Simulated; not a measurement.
# Na2Yb3P: a trial structure relaxed, part 2 of 2

The task: take a trial cell of Na2Yb3P to zero force and stress.

DFT PBE, scalar-relativistic, plane waves, PAW. Earlier steps stand in the parts before.

### 4 Spin check on a coarse mesh

input.yaml

```yaml
crystal:
  lattice:
    - [4.4610527723, 0.0, 0.0]
    - [0.0, 4.4610527723, 0.0]
    - [0.0, 0.0, 11.548879396]
  atoms:
    - { symbol: Na, position: [0.5, 0.5, 0.6196409485] }
    - { symbol: Na, position: [0.0, 0.0, 0.8538618493] }
    - { symbol: Yb, position: [0.5, 0.0, 0.1274620912], spin: 1.0 }
    - { symbol: Yb, position: [0.0, 0.5, 0.1274620912], spin: 1.0 }
    - { symbol: Yb, position: [0.0, 0.0, 0.3917666071], spin: 1.0 }
    - { symbol: P, position: [0.0, 0.0, 0.6185794727] }
basis:
  ecutwfc: 420
kpoints:
  mp_grid: { grid: [4, 4, 2] }
hamiltonian:
  xc: pbe
scf:
  occupations: { method: gaussian, width: 0.1 }
  lower_state_search: "off"
output:
  forces: true
  stress: true
  eigenvalues: true
  populations: true
magnetization:
  spin_polarized: true
```

Started as:

```sh
$ dft run input.yaml --threads 1 --pin off --max-ram 2560MiB --backend cpu --events-out ev --progress --plain --runs-dir out
```

Standard output, cut to the lines that bear on the results:

```text
[...]
SCF converged after 42 iterations
Magnetization: 0.8591 μB (47.9296 up, 47.0704 down)
Absolute magnetization: 0.9119 μB (∫|ρ↑−ρ↓|, with the PAW one-centre terms)
Spin contamination: 0.0263 ħ² per cell (⟨S²⟩ above its minimum at these occupations)
Per-site moments (μB) at R_I (Å): [(0.006006580250473139, 1.301216600784777), (0.002322489975715414, 1.1208647139350318), (0.02906546465896106, 1.3012067749413057), (0.029065464658960916, 1.3012067749413057), (0.065654524881193, 1.0805167024886675), (0.2387628921492776, 1.0805167024886675)]
Free energy (F): -45112.252993 eV
[...]
E sigma→0 (E₀):  -45112.236365 eV
Entropy (-TS):   -0.033256 eV (-5.543 meV/atom)
Fermi energy:    5.305288 eV
[...]
--- Forces (eV/Å), atoms counted from 1 ---
  atom   1  Na    -0.00000000     0.00000000    -0.00212569
  atom   2  Na    -0.00000000     0.00000000     0.00058140
  atom   3  Yb    -0.00000000     0.00000000    -0.00442850
  atom   4  Yb    -0.00000000     0.00000000    -0.00442850
  atom   5  Yb     0.00000000     0.00000000     0.02615267
  atom   6  P     -0.00000000     0.00000000    -0.01573464
[...]
--- Stress (GPa, compression-positive) ---
        0.045187       0.000000      -0.000000
        0.000000       0.045187       0.000000
       -0.000000       0.000000       0.067393
  P = ⅓ Tr σ = 0.0526 GPa (0.526 kbar)
--- Band table (eV; the first three rows and the last of 24) ---
[...]
--- Löwdin populations: 6 sites ---
  site symbol       q [e]    m [muB]
     0     Na      8.3696    -0.0104
     1     Na      8.4999     0.0001
     2     Yb     24.2015     0.1587
     3     Yb     24.2015     0.1587
     4     Yb     23.8028     0.1037
     5      P      5.7401     0.4285
  spilling = 0.001944 (of n_electrons = 95.000000)
```

It took 41 s on 1 thread of AMD EPYC 9R14 (Zen 4), shared host; peak memory 0.68 GiB.

By site:

| atom | moment in the atom's sphere (μB) | Löwdin electrons |
| --- | --- | --- |
| Na1 | 0.01 | 8.37 |
| Na2 | 0.00 | 8.50 |
| Yb3 | 0.03 | 24.20 |
| Yb4 | 0.03 | 24.20 |
| Yb5 | 0.07 | 23.80 |
| P6 | 0.24 | 5.74 |

The Löwdin counts miss 0.18 of the 95 electrons, which the atomic orbitals do not span, so they are no charges.

The same cell is solved with trial moments on Yb. The largest site moment that stays is 0.24 μB and the cell's total 0.86 μB. The workflow keeps spin only above 0.25 μB on a site, so the next run goes without spin, although a moment survived, so a magnetic state may lie a little lower.

### 5 Full relaxation

The end of the coarse run is made exact in the group found at a tolerance of 0.06 Å and reduced to its primitive cell.

input.yaml

```yaml
crystal:
  lattice:
    - [4.4610527723, 0.0, 0.0]
    - [0.0, 4.4610527723, 0.0]
    - [0.0, 0.0, 11.548879396]
  atoms:
    - { symbol: Na, position: [0.5, 0.5, 0.6196409485] }
    - { symbol: Na, position: [0.0, 0.0, 0.8538618493] }
    - { symbol: Yb, position: [0.5, 0.0, 0.1274620912] }
    - { symbol: Yb, position: [0.0, 0.5, 0.1274620912] }
    - { symbol: Yb, position: [0.0, 0.0, 0.3917666071] }
    - { symbol: P, position: [0.0, 0.0, 0.6185794727] }
basis:
  ecutwfc: 420
kpoints:
  mp_grid: { grid: [8, 8, 4] }
hamiltonian:
  xc: pbe
scf:
  occupations: { method: gaussian, width: 0.1 }
output:
  forces: true
  stress: true
  eigenvalues: true
  write_density: true
  write_potential: true
  elf: true
  volumetric_format: npy
relax:
  adjacent_minimum: "off"
  f_tol: 0.01
  max_steps: 80
  cell: { stress_tol: 0.05 }
```

Started as:

```sh
$ dft run input.yaml --threads 1 --pin off --max-ram 2560MiB --backend cpu --events-out ev --progress --plain --runs-dir out
```

Standard output:

```text
Warning: RAYON_NUM_THREADS=1 ignored (pool sized by the plan → 1); use --threads N
[... 10 set-up lines as earlier in the session ...]
Crystal: 6 atoms, lattice volume = 229.834 Å³
Basis set: ecut = 420 eV, 4559 PW (Γ), exchange–correlation on 60×60×160 points (8 copies of the dense FFT grid, shifted against one another)
Bands: 57, of which v1, the nominal top of the filled ones, is band 48 counted from 1 (47 counted from 0)
[... 1 set-up line as earlier in the session ...]
Space group: P4mm (ITA 99), of the structure as read, at distance tolerance 6.1e-5 Å
k-points: 45 of 256 (time reversal used)
[... 10 set-up lines as earlier in the session ...]
SCF iter   1: F=—  HF=-45112.317412 eV  |F-HF|=—  |Δ(HF+E_count)|=         —  Δρ=1.28e-2  dr2=2.20e0  ethr=1.77e-3  ⟨swp⟩=7.6  Hψ=11397  notcnv=0
preconditioner: auto → LDOS  [metal: Δε(μ)=0.007 eV  Ē_g=10.854 eV  σ=0.100 eV  W_gap=0.04  n_scr=56 (ndim 8)  ℏωp=22.6 eV  f_vac=0.162  D(μ)=9.57/eV (n_scr^D=74)  β→1.0]
SCF iter   2: F=—  HF=-45115.000381 eV  |F-HF|=—  |Δ(HF+E_count)|=    2.68e0  Δρ=2.13e-1  dr2=1.15e2  ethr=1.77e-3  ⟨swp⟩=4.5  Hψ=6157  notcnv=0  defer=90  recentre
SCF iter   3: F=—  HF=-45112.284718 eV  |F-HF|=—  |Δ(HF+E_count)|=    2.72e0  Δρ=1.15e-2  dr2=1.28e0  ethr=1.77e-3  ⟨swp⟩=3.2  Hψ=5331  notcnv=0  defer=53
SCF iter   4: F=—  HF=-45112.251279 eV  |F-HF|=—  |Δ(HF+E_count)|=   3.34e-2  Δρ=9.86e-3  dr2=6.80e-1  ethr=1.35e-3  ⟨swp⟩=1.2  Hψ=2977  notcnv=0  defer=61
SCF iter   5: F=—  HF=-45112.223563 eV  |F-HF|=—  |Δ(HF+E_count)|=   2.77e-2  Δρ=7.59e-3  dr2=2.49e-1  ethr=7.15e-4  ⟨swp⟩=1.0  Hψ=2476  notcnv=0  defer=63
SCF iter   6: F=—  HF=-45112.208188 eV  |F-HF|=—  |Δ(HF+E_count)|=   1.54e-2  Δρ=3.60e-3  dr2=3.87e-2  ethr=2.62e-4  ⟨swp⟩=1.1  Hψ=2484  notcnv=0  defer=63
SCF iter   7: F=—  HF=-45112.205317 eV  |F-HF|=—  |Δ(HF+E_count)|=   2.87e-3  Δρ=6.60e-4  dr2=1.91e-3  ethr=4.07e-5  ⟨swp⟩=1.5  Hψ=2941  notcnv=0  defer=70
SCF iter   8: F=—  HF=-45112.205566 eV  |F-HF|=—  |Δ(HF+E_count)|=   2.49e-4  Δρ=1.27e-3  dr2=5.54e-3  ethr=2.01e-6  ⟨swp⟩=2.0  Hψ=4494  notcnv=0  defer=81
SCF iter   9: F=—  HF=-45112.205354 eV  |F-HF|=—  |Δ(HF+E_count)|=   2.12e-4  Δρ=6.19e-4  dr2=1.34e-3  ethr=2.01e-6  ⟨swp⟩=1.0  Hψ=2477  notcnv=0  defer=81
SCF iter  10: F=—  HF=-45112.205336 eV  |F-HF|=—  |Δ(HF+E_count)|=   1.77e-5  Δρ=2.61e-4  dr2=3.50e-4  ethr=1.41e-6  ⟨swp⟩=1.0  Hψ=2476  notcnv=0  defer=81
SCF iter  11: F=—  HF=-45112.205344 eV  |F-HF|=—  |Δ(HF+E_count)|=   8.41e-6  Δρ=2.94e-4  dr2=2.57e-4  ethr=3.69e-7  ⟨swp⟩=2.3  Hψ=3522  notcnv=0  defer=81
SCF iter  12: F=—  HF=-45112.205331 eV  |F-HF|=—  |Δ(HF+E_count)|=   1.32e-5  Δρ=3.08e-5  dr2=3.72e-6  ethr=2.70e-7  ⟨swp⟩=1.0  Hψ=2475  notcnv=0  defer=81
SCF iter  13: F=—  HF=-45112.205231 eV  |F-HF|=—  |Δ(HF+E_count)|=   9.97e-5  Δρ=4.92e-5  dr2=7.25e-6  ethr=3.92e-9  ⟨swp⟩=2.0  Hψ=4623  notcnv=0  defer=81
SCF iter  14: F=—  HF=-45112.205232 eV  |F-HF|=—  |Δ(HF+E_count)|=   8.64e-8  Δρ=3.00e-5  dr2=2.46e-6  ethr=3.92e-9  ⟨swp⟩=2.6  Hψ=3605  notcnv=0  defer=81
SCF iter  15: F=—  HF=-45112.205232 eV  |F-HF|=—  |Δ(HF+E_count)|=   4.65e-9  Δρ=1.38e-5  dr2=5.92e-7  ethr=2.59e-9  ⟨swp⟩=1.0  Hψ=2475  notcnv=0  defer=81
SCF iter  16: F=-45112.205232 eV  HF=-45112.205232 eV  |F-HF|=8.74e-9  |Δ(HF+E_count)|=   1.81e-8  Δρ=3.35e-6  dr2=1.94e-8  ethr=1.05e-10  ⟨swp⟩=17.5  Hψ=23853  notcnv=0
SCF 1 converged in 16 iterations: F = -45112.205232 eV  dr2 = 1.94e-8
relax step   1: F+E_penalty+E_count = -45112.20523151 eV  Δ(F+E_penalty+E_count) = +0.000e0 eV  max|allowed force component| = 4.466e-2 eV/Å  Δτ_max = 0.0000 Å  P = +0.279 GPa  Ω = 229.834 Å³  (16 SCF iters, dr2 threshold 1.00e-7 eV, accepted)
[... 21 lines left out ...]
relax step   2: F+E_penalty+E_count = -45112.21075089 eV  Δ(F+E_penalty+E_count) = -5.519e-3 eV  max|allowed force component| = 3.160e-2 eV/Å  Δτ_max = 0.0094 Å  P = +0.165 GPa  Ω = 232.531 Å³  energy of the carried Pulay correction = -4.167e-4 eV  (14 SCF iters, dr2 threshold 4.51e-7 eV, accepted)
[... 20 lines left out ...]
relax step   3: F+E_penalty+E_count = -45112.21296695 eV  Δ(F+E_penalty+E_count) = -2.216e-3 eV  max|allowed force component| = 3.680e-2 eV/Å  Δτ_max = 0.0168 Å  P = -0.013 GPa  Ω = 236.842 Å³  energy of the carried Pulay correction = -1.073e-3 eV  (15 SCF iters, dr2 threshold 1.55e-7 eV, accepted)
[... 17 lines left out ...]
relax step   4: F+E_penalty+E_count = -45112.21303807 eV  Δ(F+E_penalty+E_count) = -7.112e-5 eV  max|allowed force component| = 2.299e-2 eV/Å  Δτ_max = 0.0153 Å  P = -0.024 GPa  Ω = 236.904 Å³  energy of the carried Pulay correction = -1.082e-3 eV  (13 SCF iters, dr2 threshold 8.47e-8 eV, accepted)
[... 17 lines left out ...]
relax step   5: F+E_penalty+E_count = -45112.21335735 eV  Δ(F+E_penalty+E_count) = -3.193e-4 eV  max|allowed force component| = 1.246e-3 eV/Å  Δτ_max = 0.0062 Å  P = -0.001 GPa  Ω = 236.523 Å³  energy of the carried Pulay correction = -1.025e-3 eV  (13 SCF iters, dr2 threshold 3.30e-8 eV, accepted)
[... 20 lines left out ...]
relax step   6: F+E_penalty+E_count = -45112.21446451 eV  Δ(F+E_penalty+E_count) = -1.107e-3 eV  max|allowed force component| = 1.430e-3 eV/Å  Δτ_max = 0.0000 Å  P = +0.003 GPa  Ω = 236.523 Å³  stress off target by 3.58e-3 GPa  SCF on the basis re-selected at this cell (its energy is not comparable with the rows above)  (15 SCF iters)
basis re-selected at this cell: Δ(F+E_penalty+E_count) = -1.107e-3 eV, ΔP = +0.003 GPa vs the last step (what re-selecting the basis moved, of the pressure what is left beyond the Pulay correction that the steps carried, after the strain that the cell walked since its last selection, with what the two solves' SCF thresholds leave and, on support functions, any second-order correction that the steps lacked; it is no measure of the basis error at this ecutwfc). The dense FFT grid was sized anew with the basis: this SCF ran on 32×32×80 points, the steps before it on 30×30×80, so part of this shift can come from that change (see relax.cell in the input reference). This SCF's stress stands 3.58e-3 GPa from its target on what of the cell is left free (relax.cell.stress_tol is 5.00e-2 GPa) and its largest allowed force component is 1.43e-3 eV/Å (relax.f_tol is 1.00e-2 eV/Å): within both
SCF converged after 15 iterations
Free energy (F): -45112.214465 eV
Harris-Foulkes:  -45112.214465 eV  (|F-HF|=1.46e-11)
Internal energy: -45112.169062 eV  (E = F + TS)
E sigma→0 (E₀):  -45112.191763 eV
Entropy (-TS):   -0.045403 eV (-7.567 meV/atom)
Fermi energy:    5.041069 eV
--- Per-component energies (eV) ---
  E_band       = -803.433057
  E_kinetic    = 1369.856542
  E_local      = -29594.031399  (includes V_loc(G=0)·N_el)
  E_nonlocal   = 1919.345081
  E_hartree    = 13004.146744
  E_xc         = -624.949353
  E_vxc        = -765.062268  (∫ρ·V_xc dr)
  E_paw        = -23160.266739  (= ΣΔE_a)
  E_vpaw       = 258.165386  (= ΣTr[D̂ρ^β])
  E_aug_tail   = -0.000041  (compensation charges beyond the density's cutoff)
  E_ewald      = -8026.269898
  E_smearing   = -0.045403  (= −TS)
  E_closure    = -0.000000  (closes the sum)
  Σ components = -45112.214465   (vs F -45112.214465, Δ=0.00e0)
--- Forces (eV/Å), atoms counted from 1 ---
  atom   1  Na     0.00000000    -0.00000000     0.00032826
  atom   2  Na     0.00000000    -0.00000000    -0.00056208
  atom   3  Yb    -0.00000000    -0.00000000    -0.00077559
  atom   4  Yb     0.00000000     0.00000000    -0.00077559
  atom   5  Yb     0.00000000     0.00000000     0.00035443
  atom   6  P     -0.00000000     0.00000000     0.00142929
  max |Σ_I F_I| component: 1.27e-6 eV/Å
--- Stress (GPa, compression-positive) ---
        0.002154      -0.000000       0.000000
       -0.000000       0.002154       0.000000
        0.000000       0.000000       0.003576
  P = ⅓ Tr σ = 0.0026 GPa (0.026 kbar)
--- Band table (eV; the first three rows and the last of 45) ---
  k-point 0: bands = ["-47.3832", "-46.7783", "-46.5728", "-46.5190", "-46.4963", "-19.3275", "-19.3275", "-19.2603", "-19.2557", "-19.2557", "-19.0210", "-18.9089", "-18.9089", "-18.8406", "-18.8356", "-18.7511", "-18.6636", "-18.6636", "-18.6525", "-18.6525", "-3.5152", "0.9249", "2.6924", "4.1161", "4.2917", "4.5805", "4.5805", "4.5879", "4.6443", "4.6613", "4.6613", "4.6704", "4.6891", "4.6900", "4.6900", "4.7256", "4.7431", "4.7431", "4.7588", "4.7851", "4.7966", "4.7966", "4.8017", "4.8137", "4.8262", "4.8262", "4.9297", "5.0653", "5.0653", "5.9618", "6.5356", "6.6332", "6.6332", "6.8489", "7.7977", "8.8394", "8.8394"]
[... 3 lines left out ...]
--- Relaxed structure (5 steps of the walk, 5 accepted, 1 SCFs on fresh bases) ---
  F+E_penalty+E_count = -45112.21446451 eV   max|allowed force component| = 1.430e-3 eV/Å   (the final SCF, on the basis selected at the relaxed cell)
  cell:  # Å, volume = 236.5234 Å³
    - [4.524933924327419, 2.80523760994022e-34, -2.980564960561484e-34]
    - [2.80523760994022e-34, 4.524933924327419, 0.0]
    - [-7.71615737773954e-34, 0.0, 11.551798915291569]
  atoms:
    - { symbol: Na, position: [0.5, 0.5, 0.6180819443457436] }
    - { symbol: Na, position: [-1.3491279712226113e-35, -1.0295115178936058e-84, 0.8529696909988912] }
    - { symbol: Yb, position: [0.5, -1.3585145958423044e-69, 0.12850441906320922] }
    - { symbol: Yb, position: [1.0927936566903163e-34, 0.5, 0.12850441906320922] }
    - { symbol: Yb, position: [-5.126686290645929e-35, -1.0295115178936058e-84, 0.39256853407141273] }
    - { symbol: P, position: [-7.824942233091156e-35, -1.0295115178936058e-84, 0.6181440524575343] }
```

Run time: 3.9 min. Hardware: 1 thread of AMD EPYC 9R14 (Zen 4), shared host; peak memory 0.87 GiB.

The steps of the relaxation:

```
step  energy from step 1 (eV/cell)  largest force component (eV/Å)  pressure (GPa)  volume (Å³)
   1                        0.0000                          0.0447            0.28       229.83
   2                       -0.0055                          0.0316            0.17       232.53
   3                       -0.0077                          0.0368           -0.01       236.84
   4                       -0.0078                          0.0230           -0.02       236.90
   5                       -0.0081                          0.0012            0.00       236.52
   6                       -0.0092                          0.0014            0.00       236.52
```

Step 1 is the start. Step 6 repeats the geometry before it on a plane-wave basis chosen anew for that cell, so its energy need not be comparable with the rows above.

|  | before | after | change |
| --- | --- | --- | --- |
| a (Å) | 4.461 | 4.525 | +1.4 % |
| b (Å) | 4.461 | 4.525 | +1.4 % |
| c (Å) | 11.549 | 11.552 | 0.0 % |
| volume (Å³/atom) | 38.31 | 39.42 | +2.9 % |
| shortest distance (Å) | 2.619 | 2.606 | -0.5 % |
| space group (0.01 Å) | P4mm | P4mm | same |

Forces and stress were held to the start's 8 operations: a distortion of lower symmetry was not tested.

Density in a lattice plane of the grid's cell (edges 4.52 and 11.55 Å, at 1.000 of the third edge), which holds Na and Yb and P.

Ten even steps from ' ' (0.01 e/Å³) to '@' (38.58 e/Å³):
```
                    
..                  
++..              ..
                    
                    
                    
                    
                    
                    
                    
..                  
@@--              --
--..              ..
                    
                    
                    
        ::##::      
        ::++::      
                    
                    
```
Columns run along the first of these edges and rows up along the second, over one cell in 10 and 20 even steps from the bottom left corner. Atoms in the plane (fractional): Na at (1.00, 0.85), Yb at (0.50, 0.13), Yb at (1.00, 0.39), P at (1.00, 0.62).

ELF in the same plane.

Ten even steps from ' ' (0.02) to '@' (0.89):
```
    ..--::::::--..  
**++    ::::::    ++
::**::    ..    ::**
++--              --
::--==--..  ..--==--
@@@@@@**::  ::**@@@@
..**@@##--  --##@@**
  --@@%%--..--%%@@--
@@@@@@##--..--##@@@@
::::::--......--::::
%%**::    ..    ::**
##@@++    ::    ++@@
@@%%--  ::==::  --%%
--::  ::--==--::  ::
::----..      ..----
**++::..==**==..::++
**++..++%%%%%%++..++
**++..==%%%%%%==..++
##**::..--++--..::**
####++..      ..++##
```
Columns run along the first of these edges and rows up along the second, over one cell in 10 and 20 even steps from the bottom left corner. Atoms in the plane (fractional): Na at (1.00, 0.85), Yb at (0.50, 0.13), Yb at (1.00, 0.39), P at (1.00, 0.62).

Both are smooth fields of the valence electrons: close to the nuclei they are not physical.

Outside the cores ELF peaks at 0.89 in the shell around P, 0.9 Å from P; 0.70 between the atoms, 2.1 Å from Na.

### 6 Variant: xc pbesol, accuracy low

input.yaml

```yaml
crystal:
  lattice:
    - [4.5249339243, 0.0, 0.0]
    - [0.0, 4.5249339243, 0.0]
    - [0.0, 0.0, 11.5517989153]
  atoms:
    - { symbol: Na, position: [0.5, 0.5, 0.6180819443] }
    - { symbol: Na, position: [0.0, 0.0, 0.852969691] }
    - { symbol: Yb, position: [0.5, 0.0, 0.1285044191] }
    - { symbol: Yb, position: [0.0, 0.5, 0.1285044191] }
    - { symbol: Yb, position: [0.0, 0.0, 0.3925685341] }
    - { symbol: P, position: [0.0, 0.0, 0.6181440525] }
basis:
  ecutwfc: 420
kpoints:
  mp_grid: { grid: [8, 8, 4] }
hamiltonian:
  xc: pbesol
scf:
  occupations: { method: gaussian, width: 0.1 }
output:
  forces: true
  eigenvalues: true
  stress: true
accuracy: low
```

Started as:

```sh
$ dft run input.yaml --threads 1 --pin off --max-ram 2560MiB --backend cpu --events-out ev --progress --plain --runs-dir out
```

Standard output, cut to the lines that bear on the results:

```text
Warning: RAYON_NUM_THREADS=1 ignored (pool sized by the plan → 1); use --threads N
[...]
[... 4 set-up lines as earlier in the session ...]
Functional definition: PBEsol
[...]
Crystal: 6 atoms, lattice volume = 236.523 Å³
Basis set: ecut = 420 eV, 4615 PW (Γ), exchange–correlation on 64×64×160 points (8 copies of the dense FFT grid, shifted against one another)
Bands: 57, of which v1, the nominal top of the filled ones, is band 48 counted from 1 (47 counted from 0)
[... 1 set-up line as earlier in the session ...]
Space group: P4mm (ITA 99), of the structure as read, at distance tolerance 6.2e-5 Å
k-points: 45 of 256 (time reversal used)
[...]
SCF iter  20: F=-44719.639081 eV  HF=-44719.639081 eV  |F-HF|=2.07e-8  |Δ(HF+E_count)|=   6.57e-9  Δρ=1.71e-6  dr2=1.00e-8  ethr=1.05e-10  ⟨swp⟩=14.2  Hψ=12887  notcnv=0
[...]
SCF converged after 20 iterations
Free energy (F): -44719.639081 eV
[...]
E sigma→0 (E₀):  -44719.616519 eV
Entropy (-TS):   -0.045124 eV (-7.521 meV/atom)
Fermi energy:    4.949432 eV
[...]
--- Forces (eV/Å), atoms counted from 1 ---
  atom   1  Na    -0.00000000     0.00000000    -0.00926055
  atom   2  Na    -0.00000000     0.00000000    -0.02104423
  atom   3  Yb     0.00000000     0.00000000     0.05087856
  atom   4  Yb    -0.00000000     0.00000000     0.05087856
  atom   5  Yb     0.00000000     0.00000000     0.06543761
  atom   6  P      0.00000000     0.00000000    -0.13691060
[...]
--- Stress (GPa, compression-positive) ---
       -0.860118       0.000000       0.000000
        0.000000      -0.860118       0.000000
       -0.000000       0.000000      -0.826722
  P = ⅓ Tr σ = -0.8490 GPa (-8.490 kbar)
--- Band table (eV; the first three rows and the last of 45) ---
[...]
```

It took 40 s on 1 thread of AMD EPYC 9R14 (Zen 4), shared host; peak memory 0.82 GiB.

| run | ending | energy change | pressure (GPa) | gap (eV) | force (eV/Å) | cycles | time |
| --- | --- | --- | --- | --- | --- | --- | --- |
| step 5 | converged | - | 0.0 | 0.00 | 0.00 | - | 3.9 min |
| variant | converged | not comparable | -0.8 | 0.00 | 0.14 | 20 | 40 s |

Total energies don't compare across a change of functional; the pressure goes from 0.0 to -0.8 GPa and the largest force goes from 0.00 to 0.14 eV/Å. The accuracy level changed too.

### 7 Outcome

What follows sums up all 2 parts. Changes of volume or cell count from the first structure of part 1.

```
                              quantity                                                                       value
symmetry at the end (tolerance 0.05 Å)                                                   space group P4mm (No. 99)
                     conventional cell  a = 4.525 Å, b = 4.525 Å, c = 11.552 Å, α = 90.00°, β = 90.00°, γ = 90.00°
                                volume                                                               39.42 Å³/atom
     energy over the elements, black P                                                               +0.23 eV/atom
                       gap on the mesh                                                                none (metal)
```

**Reading.** The space group P4mm (No. 99) is kept, and the volume per atom grows by 65.3 % from the first guess. The formation energy is positive, so the separate elements lie lower. No finished test with a distortion of lower symmetry is shown, so the end may be a saddle point. The runs treat Yb without spin-orbit coupling. Where the f shell of Ce or Yb is open, it has no Hubbard U here, which places its levels poorly. Other magnetic orders were not searched.
